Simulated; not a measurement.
# CH7AlBFSi: molecular dynamics

Aim: follow the molecule's vibrations and see whether its bonds hold. The start is relaxed first. Runs: 251 steps of 0.5 fs at constant energy, with velocities drawn for 200 K; 40 steps of 3 fs at constant energy, with velocities drawn for 1000 K. SMILES of the start: B[C](F)([AlH2])[SiH3].

Program: an electronic-structure code. Level of theory: RKS PBE-D4/STO-3G. These are calculated values, not measurements.

1 further run of the same task is left out (it didn't finish).

## (1) The system as given

Bond lengths: B1–C2 1.541 Å, C2–F3 1.373 Å, C2–Al4 1.961 Å, C2–Si5 1.866 Å, B1–H6 1.257 Å, B1–H7 1.170 Å, Al4–H8 1.617 Å, Al4–H9 1.517 Å, Si5–H10 1.447 Å, Si5–H11 1.487 Å, Si5–H12 1.511 Å. Angles (14 of 18 angles, heavy atoms first): B1–C2–F3 109.6°, B1–C2–Al4 112.3°, B1–C2–Si5 109.5°, F3–C2–Al4 107.2°, F3–C2–Si5 110.3°, Al4–C2–Si5 107.9°, C2–B1–H6 119.0°, C2–B1–H7 125.3°, C2–Al4–H8 115.7°, C2–Al4–H9 120.4°, C2–Si5–H10 111.2°, C2–Si5–H11 109.8°, C2–Si5–H12 109.4°, H6–B1–H7 115.6°.

As a file:

```xyz
12

B    -1.0998    1.1288    0.5943
C     0.0703    0.5435   -0.2198
F     0.8249    1.5657   -0.7412
Al   -0.5449   -0.5505   -1.7269
Si    1.1175   -0.5382    0.8834
H    -1.8941    1.9246    0.0333
H    -1.2945    0.9379    1.7317
H    -1.7244   -1.6056   -1.3927
H     0.4372   -1.0314   -2.7783
H     2.2410   -1.0924    0.1602
H     0.2838   -1.6244    1.4626
H     1.6600    0.2867    2.0272
```

## (2) Preparing the start

File input.yaml:

```yaml
crystal:
  periodic: [false, false, false]
  atoms:
    - { symbol: B, position_ang: [-1.0998, 1.1288, 0.5943] }
    - { symbol: C, position_ang: [0.0703, 0.5435, -0.2198] }
    - { symbol: F, position_ang: [0.8249, 1.5657, -0.7412] }
    - { symbol: Al, position_ang: [-0.5449, -0.5505, -1.7269] }
    - { symbol: Si, position_ang: [1.1175, -0.5382, 0.8834] }
    - { symbol: H, position_ang: [-1.8941, 1.9246, 0.0333] }
    - { symbol: H, position_ang: [-1.2945, 0.9379, 1.7317] }
    - { symbol: H, position_ang: [-1.7244, -1.6056, -1.3927] }
    - { symbol: H, position_ang: [0.4372, -1.0314, -2.7783] }
    - { symbol: H, position_ang: [2.241, -1.0924, 0.1602] }
    - { symbol: H, position_ang: [0.2838, -1.6244, 1.4626] }
    - { symbol: H, position_ang: [1.66, 0.2867, 2.0272] }
basis:
  gaussian: { orbitals: STO-3G }
hamiltonian:
  xc: pbe
  dispersion: d4
relax:
  f_tol: 0.02
  max_steps: 40
```

Launch:

```sh
$ dft run input.yaml --threads 1 --pin off --max-ram 2048MiB --backend cpu --events-out ev --progress --plain --runs-dir out
```

Log, cut to the lines that bear on the results:

```text
Warning: RAYON_NUM_THREADS=1 ignored (pool sized by the plan → 1); use --threads N
[...]
Functional definition: PBE
[...]
550 factors; integrals over basis functions are off by at most 2.8e-5 eV
[...]
mean field -18771.08075518 eV, -689.8244942573 hartree, gradient 3.9e-5 eV, S^2 0.000000; 0 other end points of the search recorded, 0 dependent functions left out
[...]
reference -18771.08077812 eV, -689.8244951002 hartree; 27, 27 occupied and 13, 13 virtual orbitals, 550 factors
relax step   1: F+E_penalty+E_count = -18771.36238011 eV  Δ(F+E_penalty+E_count) = +0.000e0 eV  max|allowed force component| = 3.187e0 eV/Å  Δτ_max = 0.0000 Å  (22 SCF iters, accepted)
[...]
relax step   4: F+E_penalty+E_count = -18772.50262042 eV  Δ(F+E_penalty+E_count) = -1.648e-1 eV  max|allowed force component| = 7.835e-1 eV/Å  Δτ_max = 0.1954 Å  (26 SCF iters, accepted)
[...]
relax step   7: F+E_penalty+E_count = -18772.74485671 eV  Δ(F+E_penalty+E_count) = -5.096e-2 eV  max|allowed force component| = 3.446e-1 eV/Å  Δτ_max = 0.1212 Å  (24 SCF iters, accepted)
[...]
relax step  10: F+E_penalty+E_count = -18772.82756165 eV  Δ(F+E_penalty+E_count) = -1.777e-2 eV  max|allowed force component| = 4.718e-1 eV/Å  Δτ_max = 0.1946 Å  (26 SCF iters, accepted)
[...]
relax step  12: F+E_penalty+E_count = -18772.86769474 eV  Δ(F+E_penalty+E_count) = -7.833e-3 eV  max|allowed force component| = 5.068e-1 eV/Å  Δτ_max = 0.1958 Å  (27 SCF iters, accepted)
[...]
relax step  13: F+E_penalty+E_count = -18772.88265871 eV  Δ(F+E_penalty+E_count) = -1.496e-2 eV  max|allowed force component| = 4.009e-1 eV/Å  Δτ_max = 0.1147 Å  (26 SCF iters, accepted)
[...]
551 factors; integrals over basis functions are off by at most 1.4e-4 eV
```

## (3) More of the same log: start relaxed

Output, continued, cut to the lines that bear on the results:

```text
mean field -18772.61347789 eV, -689.8808207781 hartree, gradient 1.3e-5 eV, S^2 0.000000; 0 other end points of the search recorded, 0 dependent functions left out
[...]
reference -18772.61350014 eV, -689.8808215957 hartree; 27, 27 occupied and 13, 13 virtual orbitals, 551 factors
relax step  14: F+E_penalty+E_count = -18772.89707323 eV  Δ(F+E_penalty+E_count) = -1.441e-2 eV  max|allowed force component| = 2.126e-1 eV/Å  Δτ_max = 0.0632 Å  (26 SCF iters, accepted)
[...]
relax step  16: F+E_penalty+E_count = -18772.91000228 eV  Δ(F+E_penalty+E_count) = -1.758e-3 eV  max|allowed force component| = 4.110e-1 eV/Å  Δτ_max = 0.1951 Å  (25 SCF iters, accepted)
[...]
relax step  18: F+E_penalty+E_count = -18772.91614165 eV  Δ(F+E_penalty+E_count) = +3.300e-3 eV  max|allowed force component| = 2.330e-1 eV/Å  Δτ_max = 0.1171 Å  (25 SCF iters, rejected (line search))
[...]
Atom 2 at     1.203640     1.535243    -0.704683 Å, force     0.003205     0.002004     0.002976 eV/Å
Atom 3 at    -0.760475    -0.510397    -1.370795 Å, force    -0.014609     0.003189    -0.013369 eV/Å
Atom 4 at     1.210487    -0.561641     1.120539 Å, force     0.002400    -0.006847     0.006911 eV/Å
Atom 5 at    -1.592869     2.008741    -0.389006 Å, force    -0.000913    -0.003845    -0.005716 eV/Å
Atom 6 at    -1.813384     0.328993     0.761428 Å, force     0.007503     0.000404    -0.004796 eV/Å
Atom 7 at    -0.768153    -1.969182    -0.981643 Å, force     0.001843    -0.003273     0.001718 eV/Å
Atom 8 at    -0.929599    -0.040093    -2.796725 Å, force    -0.001075    -0.002053     0.006749 eV/Å
Atom 9 at     2.087484    -1.420726     0.334151 Å, force    -0.000988     0.002464     0.001195 eV/Å
Atom 10 at     0.225714    -1.379003     1.809532 Å, force     0.002169     0.002822    -0.003356 eV/Å
Atom 11 at     2.026318     0.155654     2.089674 Å, force     0.000473    -0.001597     0.001724 eV/Å
Dipole moment:     0.201956    -0.329156    -0.121109 e Å
```

It took 81 s on 1 thread of Arm Neoverse V1, shared host; peak memory 0.17 GiB.

The steps of the relaxation:

| step | energy from step 1 (eV) | largest force component (eV/Å) |
| --- | --- | --- |
| 1 | 0.0000 | 3.1872 |
| 2 | -0.7586 | 0.7793 |
| 3 | -0.9754 | 0.6780 |
| 4 | -1.1402 | 0.7835 |
| 5 | -1.2373 | 0.7793 |
| 6 | -1.3315 | 0.3895 |
| 7 | -1.3825 | 0.3446 |
| 8 | -1.4288 | 0.5119 |
| 9 | -1.4474 | 0.4982 |
| 10 | -1.4652 | 0.4718 |
| 11 | -1.4975 | 0.3911 |
| 12 | -1.5053 | 0.5068 |
| 13 | -1.5203 | 0.4009 |
| 14 | -1.5347 | 0.2126 |
| 15 | -1.5459 | 0.1504 |
| 16 | -1.5476 | 0.4110 |
| 17 | -1.5571 | 0.1939 |
| 18x | -1.5538 | 0.2330 |
| 19 | -1.5614 | 0.0469 |
| 20 | -1.5625 | 0.0623 |
| 21 | -1.5632 | 0.0564 |
| 22x | -1.5628 | 0.0892 |
| 23 | -1.5635 | 0.0146 |

Step 1 is the start. 2 steps were tried and not accepted (marked x).

After: Bond lengths: B1–C2 1.489 Å, C2–F3 1.401 Å, B1–Al4 2.215 Å, C2–Al4 2.154 Å, C2–Si5 1.916 Å, B1–H6 1.175 Å, B1–H7 1.184 Å, Al4–H8 1.510 Å, Al4–H9 1.511 Å, Si5–H10 1.458 Å, Si5–H11 1.453 Å, Si5–H12 1.456 Å. Angles (14 of 24 angles, heavy atoms first): B1–C2–F3 121.6°, B1–C2–Al4 72.3°, B1–C2–Si5 124.1°, F3–C2–Al4 108.2°, F3–C2–Si5 112.9°, Al4–C2–Si5 102.5°, C2–B1–Al4 67.9°, B1–Al4–C2 39.8°, C2–B1–H6 122.0°, C2–B1–H7 117.4°, Al4–B1–H6 109.3°, Al4–B1–H7 90.6°, B1–Al4–H8 120.8°, B1–Al4–H9 113.8°.

Pairs that crossed the distance rule for bonds on the way: came closer B1–Al4.

## (4) Run 1

251 steps of 0.5 fs at constant energy, with velocities drawn for 200 K, from the relaxed start.

File input.yaml:

```yaml
crystal:
  periodic: [false, false, false]
  atoms:
    - { symbol: B, position_ang: [-1.129007, 1.067611, 0.139149] }
    - { symbol: C, position_ang: [0.316844, 0.729499, 0.022179] }
    - { symbol: F, position_ang: [1.20364, 1.535243, -0.704683] }
    - { symbol: Al, position_ang: [-0.760475, -0.510397, -1.370795] }
    - { symbol: Si, position_ang: [1.210487, -0.561641, 1.120539] }
    - { symbol: H, position_ang: [-1.592869, 2.008741, -0.389006] }
    - { symbol: H, position_ang: [-1.813384, 0.328993, 0.761428] }
    - { symbol: H, position_ang: [-0.768153, -1.969182, -0.981643] }
    - { symbol: H, position_ang: [-0.929599, -0.040093, -2.796725] }
    - { symbol: H, position_ang: [2.087484, -1.420726, 0.334151] }
    - { symbol: H, position_ang: [0.225714, -1.379003, 1.809532] }
    - { symbol: H, position_ang: [2.026318, 0.155654, 2.089674] }
basis:
  gaussian: { orbitals: STO-3G }
hamiltonian:
  xc: pbe
  dispersion: d4
md:
  timestep: 0.5
  n_steps: 251
  ensemble: nve
  temperature: 200.0
  initial_velocities: maxwell_boltzmann
  seed: 792806
```

Launch:

```sh
$ dft run input.yaml --threads 1 --pin off --max-ram 2048MiB --backend cpu --events-out ev --progress --plain --runs-dir out
```

Log, cut to the lines that bear on the results:

```text
Warning: RAYON_NUM_THREADS=1 ignored (pool sized by the plan → 1); use --threads N
[...]
Functional definition: PBE
[...]
554 factors; integrals over basis functions are off by at most 2.5e-5 eV
[...]
mean field -18772.64147469 eV, -689.8818496414 hartree, gradient 2.4e-5 eV, S^2 0.000000; 0 other end points of the search recorded, 0 dependent functions left out
[...]
reference -18772.64149698 eV, -689.8818504606 hartree; 27, 27 occupied and 13, 13 virtual orbitals, 554 factors
md step     0: t =     0.00 fs  T =   200.0 K  F+E_penalty+E_count = -18772.92586207 eV  E_kin = 0.258520 eV  conserved = -18772.66734208 eV  (24 SCF iters)
[...]
md step    18: t =     9.00 fs  T =    65.2 K  F+E_penalty+E_count = -18772.75075185 eV  E_kin = 0.084313 eV  conserved = -18772.66643879 eV  (20 SCF iters, 3 dispersion substeps)
[...]
md step    36: t =    18.00 fs  T =   137.8 K  F+E_penalty+E_count = -18772.84517432 eV  E_kin = 0.178148 eV  conserved = -18772.66702663 eV  (21 SCF iters, 3 dispersion substeps)
[...]
md step    54: t =    27.00 fs  T =    95.9 K  F+E_penalty+E_count = -18772.79074594 eV  E_kin = 0.123972 eV  conserved = -18772.66677354 eV  (21 SCF iters, 3 dispersion substeps)
[...]
md step    70: t =    35.00 fs  T =   124.4 K  F+E_penalty+E_count = -18772.82786823 eV  E_kin = 0.160845 eV  conserved = -18772.66702353 eV  (24 SCF iters, 3 dispersion substeps)
md step    71: t =    35.50 fs  T =   117.5 K  F+E_penalty+E_count = -18772.81884163 eV  E_kin = 0.151852 eV  conserved = -18772.66698998 eV  (21 SCF iters, 3 dispersion substeps)
```

## (5) More of the same log: dynamics from the start

Output, continued, cut to the lines that bear on the results:

```text
md step    72: t =    36.00 fs  T =   108.8 K  F+E_penalty+E_count = -18772.80753375 eV  E_kin = 0.140604 eV  conserved = -18772.66692927 eV  (21 SCF iters, 3 dispersion substeps)
[...]
md step    95: t =    47.50 fs  T =   132.4 K  F+E_penalty+E_count = -18772.83822805 eV  E_kin = 0.171139 eV  conserved = -18772.66708871 eV  (21 SCF iters, 3 dispersion substeps)
[...]
md step   118: t =    59.00 fs  T =    84.4 K  F+E_penalty+E_count = -18772.77595905 eV  E_kin = 0.109070 eV  conserved = -18772.66688938 eV  (21 SCF iters, 3 dispersion substeps)
[...]
md step   141: t =    70.50 fs  T =    87.2 K  F+E_penalty+E_count = -18772.77967582 eV  E_kin = 0.112700 eV  conserved = -18772.66697571 eV  (21 SCF iters, 3 dispersion substeps)
[...]
md step   162: t =    81.00 fs  T =    91.4 K  F+E_penalty+E_count = -18772.78492196 eV  E_kin = 0.118181 eV  conserved = -18772.66674137 eV  (20 SCF iters, 3 dispersion substeps)
md step   163: t =    81.50 fs  T =    96.0 K  F+E_penalty+E_count = -18772.79100151 eV  E_kin = 0.124145 eV  conserved = -18772.66685696 eV  (20 SCF iters, 3 dispersion substeps)
```

## (6) More of the same log: dynamics from the start

Output, continued, cut to the lines that bear on the results:

```text
md step   164: t =    82.00 fs  T =   100.6 K  F+E_penalty+E_count = -18772.79700197 eV  E_kin = 0.130027 eV  conserved = -18772.66697458 eV  (24 SCF iters, 3 dispersion substeps)
[...]
md step   182: t =    91.00 fs  T =    93.6 K  F+E_penalty+E_count = -18772.78787969 eV  E_kin = 0.121049 eV  conserved = -18772.66683045 eV  (21 SCF iters, 3 dispersion substeps)
[...]
md step   200: t =   100.00 fs  T =    96.0 K  F+E_penalty+E_count = -18772.79093960 eV  E_kin = 0.124122 eV  conserved = -18772.66681731 eV  (21 SCF iters, 3 dispersion substeps)
[...]
md step   218: t =   109.00 fs  T =    87.0 K  F+E_penalty+E_count = -18772.77921734 eV  E_kin = 0.112428 eV  conserved = -18772.66678964 eV  (20 SCF iters, 3 dispersion substeps)
[...]
Atom 2 at     1.296241     1.575223    -0.593420 Å, force     0.052611     0.205193    -0.204131 eV/Å
Atom 3 at    -0.917389    -0.541846    -1.437313 Å, force    -0.197878     0.441260     0.193726 eV/Å
Atom 4 at     1.255063    -0.524340     1.167249 Å, force    -0.319643     0.376700    -0.534759 eV/Å
Atom 5 at    -1.577255     1.915973    -0.474677 Å, force     0.037361     0.032689     0.022658 eV/Å
Atom 6 at    -1.705986     0.167402     0.589247 Å, force    -0.189704    -0.031853     0.087533 eV/Å
Atom 7 at    -0.284240    -1.888098    -1.330269 Å, force     0.206861    -0.384128     0.009980 eV/Å
Atom 8 at    -1.915382    -0.205041    -2.523068 Å, force     0.075332    -0.066101    -0.116991 eV/Å
Atom 9 at     2.255616    -1.286397     0.448887 Å, force     0.079261    -0.291273     0.015802 eV/Å
Atom 10 at     0.161048    -1.305834     1.685741 Å, force     0.085524    -0.447715     0.351990 eV/Å
Atom 11 at     1.912032     0.295301     2.154742 Å, force     0.148955    -0.037364     0.442838 eV/Å
Dipole moment:     0.264740    -0.367200    -0.113000 e Å
```

Run time: 10 min. Hardware: 1 thread of Arm Neoverse V1, shared host; peak memory 0.1 GiB.

## (7) Frames and traces

The trajectory, every 18 steps (energies from step 0):

| time (fs) | T (K) | potential energy change (meV/atom) | total energy change (meV/atom) |
| --- | --- | --- | --- |
| 0.0 | 200 | 0.0 | 0.00 |
| 9.0 | 65 | 14.6 | 0.08 |
| 18.0 | 138 | 6.7 | 0.03 |
| 27.0 | 96 | 11.3 | 0.05 |
| 36.0 | 109 | 9.9 | 0.03 |
| 45.0 | 91 | 11.8 | 0.05 |
| 54.0 | 103 | 10.5 | 0.03 |
| 63.0 | 100 | 10.8 | 0.04 |
| 72.0 | 77 | 13.3 | 0.04 |
| 81.0 | 91 | 11.7 | 0.05 |
| 90.0 | 101 | 10.7 | 0.03 |
| 99.0 | 93 | 11.6 | 0.05 |
| 108.0 | 90 | 11.9 | 0.04 |
| 117.0 | 84 | 12.6 | 0.04 |
| 125.5 | 101 | 10.7 | 0.03 |

time (fs), T (K) and a bar:
```
      0.0        200 ##############################
      5.5        116 ##########
     11.0         93 #####
     16.5        130 ##############
     22.0         93 #####
     27.5        100 ######
     32.5        131 ##############
     38.0         73 
     43.5         75 
     49.0        130 #############
     54.5         97 ######
     60.0         88 ###
     65.5        106 ########
     71.0         85 ###
     76.5         99 ######
     82.0        101 #######
     87.5         86 ###
     93.0         89 ####
     98.0         95 #####
    103.5         92 #####
    109.0         87 ###
    114.5         87 ###
    120.0         84 ###
    125.5        101 #######
```

Maxima of the velocity power spectrum (cm⁻¹, relative height; resolution about 530 cm⁻¹): 1000 (100), 2660 (29).

## (8) Frames from the trajectory

Extended XYZ, with forces in eV/Å:

```xyz
12
time_fs=15.5 T=127 dE=0.0945
B    -1.100    1.049    0.099   -0.933    0.229    0.442
C     0.328    0.697    0.002    0.204    0.457   -0.094
F     1.232    1.542   -0.660    0.005    0.033   -0.087
Al   -0.794   -0.522   -1.362   -0.073    0.275   -0.158
Si    1.214   -0.533    1.110   -0.016   -1.164    0.706
H    -1.510    2.055   -0.378   -0.051   -0.396    0.094
H    -1.844    0.250    0.645    0.470    0.568   -0.368
H    -0.852   -1.956   -0.974    0.085   -0.499    0.127
H    -1.068   -0.037   -2.755   -0.015    0.034   -0.235
H     2.209   -1.253    0.320    0.038    0.007    0.129
H     0.242   -1.520    1.648    0.478    0.524   -0.222
H     1.894    0.146    2.224   -0.193   -0.068   -0.333
12
time_fs=31.5 T=129 dE=0.0923
B    -1.118    1.083    0.085    0.707   -0.227   -0.518
C     0.335    0.728   -0.018   -0.308   -0.236    0.296
F     1.268    1.560   -0.633   -0.026    0.155   -0.279
Al   -0.836   -0.542   -1.370    0.223    0.672    0.188
Si    1.234   -0.554    1.114   -0.098    0.393    0.164
H    -1.626    1.992   -0.438    0.083    0.356   -0.050
H    -1.808    0.286    0.587   -0.354   -0.474    0.446
H    -0.750   -1.968   -0.974    0.035   -0.566    0.182
H    -1.170   -0.123   -2.767   -0.108    0.098   -0.321
H     2.413   -1.149    0.466   -0.345    0.068    0.078
H     0.295   -1.579    1.570    0.200    0.085   -0.047
H     1.694    0.252    2.252   -0.008   -0.324   -0.139
12
time_fs=47.0 T=128 dE=0.0934
B    -1.110    1.059    0.030    0.580    0.204    0.287
C     0.346    0.746    0.000    0.357   -0.040    0.232
F     1.284    1.579   -0.627   -0.439   -0.289    0.032
Al   -0.867   -0.549   -1.379    0.090    0.155    0.151
Si    1.237   -0.554    1.125    0.435    0.352   -0.250
H    -1.518    2.065   -0.403   -0.199   -0.052   -0.223
H    -1.772    0.334    0.689   -0.160   -0.157   -0.088
H    -0.615   -1.968   -0.959    0.007   -0.193    0.016
H    -1.316   -0.211   -2.770   -0.088    0.102   -0.232
H     2.443   -1.084    0.486   -0.141    0.154   -0.004
H     0.424   -1.671    1.495   -0.528   -0.380    0.053
H     1.628    0.113    2.354    0.086    0.143    0.025
12
time_fs=63.0 T=100 dE=0.1298
B    -1.050    1.049    0.008   -1.381   -0.554   -0.209
C     0.389    0.754    0.058   -0.134    0.208   -0.412
F     1.269    1.580   -0.626    0.368    0.130   -0.025
Al   -0.892   -0.551   -1.387    0.187   -0.276    0.229
Si    1.240   -0.547    1.137    0.035    0.095   -0.203
H    -1.525    1.940   -0.614    0.233   -0.103    0.374
H    -1.800    0.250    0.557    0.471    0.531   -0.213
H    -0.534   -1.997   -1.036   -0.095    0.397   -0.124
H    -1.495   -0.208   -2.736    0.028    0.037    0.073
H     2.423   -0.965    0.417    0.204   -0.312    0.008
H     0.306   -1.632    1.338    0.040   -0.213    0.205
H     1.647    0.054    2.385    0.043    0.061    0.298
12
time_fs=78.5 T=96 dE=0.1348
B    -1.081    1.001   -0.046    0.711    0.734    0.526
C     0.389    0.782    0.056   -0.069   -0.473   -0.052
F     1.284    1.591   -0.627   -0.031    0.061    0.072
Al   -0.909   -0.548   -1.391   -0.089   -0.646   -0.632
Si    1.257   -0.548    1.150   -0.589   -0.662    0.545
H    -1.486    1.971   -0.540   -0.218    0.156   -0.265
H    -1.787    0.321    0.597   -0.197   -0.383    0.238
H    -0.446   -1.999   -1.170   -0.113    0.580   -0.043
H    -1.648   -0.139   -2.666    0.182   -0.194    0.192
H     2.425   -1.152    0.536    0.165    0.151   -0.186
H     0.335   -1.662    1.450    0.188    0.503   -0.194
H     1.641    0.004    2.446    0.061    0.173   -0.202
12
time_fs=94.0 T=97 dE=0.1335
B    -1.077    1.035   -0.008    0.622   -0.470   -0.435
C     0.392    0.757    0.027    0.021    0.172    0.013
F     1.296    1.602   -0.616   -0.173   -0.305    0.111
Al   -0.930   -0.553   -1.419    0.279   -0.031   -0.170
Si    1.263   -0.560    1.175   -0.304    0.832   -0.434
H    -1.589    1.923   -0.573    0.070    0.162    0.144
H    -1.698    0.252    0.609   -0.471   -0.208    0.294
H    -0.272   -1.922   -1.219   -0.265    0.320   -0.041
H    -1.745   -0.258   -2.689    0.207   -0.088    0.424
H     2.434   -1.105    0.474   -0.296   -0.091    0.236
H     0.253   -1.571    1.517    0.444    0.152    0.062
H     1.726    0.213    2.342   -0.135   -0.445   -0.206
12
time_fs=110.0 T=86 dE=0.1477
B    -1.048    0.989    0.011   -1.050    0.152    0.238
C     0.402    0.731    0.018   -0.005   -0.006    0.218
F     1.296    1.589   -0.599    0.047    0.047   -0.123
Al   -0.928   -0.546   -1.440   -0.199    0.051    0.023
Si    1.246   -0.522    1.163    1.082   -0.661    0.175
H    -1.483    2.004   -0.405   -0.017   -0.282   -0.113
H    -1.789    0.233    0.626    0.672    0.365   -0.448
H    -0.257   -1.878   -1.230    0.048   -0.127   -0.026
H    -1.886   -0.353   -2.616    0.240    0.103    0.250
H     2.324   -1.279    0.501   -0.210    0.385    0.090
H     0.374   -1.524    1.711   -0.606   -0.159   -0.018
H     1.815    0.165    2.322   -0.002    0.134   -0.267
12
time_fs=125.5 T=101 dE=0.1280
B    -1.064    0.979    0.006   -0.060    0.020   -0.022
C     0.393    0.728    0.029    0.082    0.182   -0.247
F     1.296    1.575   -0.593    0.053    0.205   -0.204
Al   -0.917   -0.542   -1.437   -0.198    0.441    0.194
Si    1.255   -0.524    1.167   -0.320    0.377   -0.535
H    -1.577    1.916   -0.475    0.037    0.033    0.023
H    -1.706    0.167    0.589   -0.190   -0.032    0.087
H    -0.284   -1.888   -1.330    0.207   -0.384    0.010
H    -1.915   -0.205   -2.523    0.075   -0.066   -0.117
H     2.256   -1.286    0.449    0.079   -0.291    0.016
H     0.161   -1.306    1.686    0.086   -0.448    0.352
H     1.912    0.295    2.155    0.149   -0.037    0.443
```

Reading of run 1. The temperature starts at 200 K and averages 92 K in the second half, where it ranges from 70 to 107 K; a mean near half the start is what vibrations about a minimum give, since they share energy equally between motion and strain. The total energy strays from its start by at most 0.08 meV/atom, 0.7 % of the mean kinetic energy, which is good for a step of 0.5 fs. The bonds all hold.

(Part 1 of 2 ends here.)
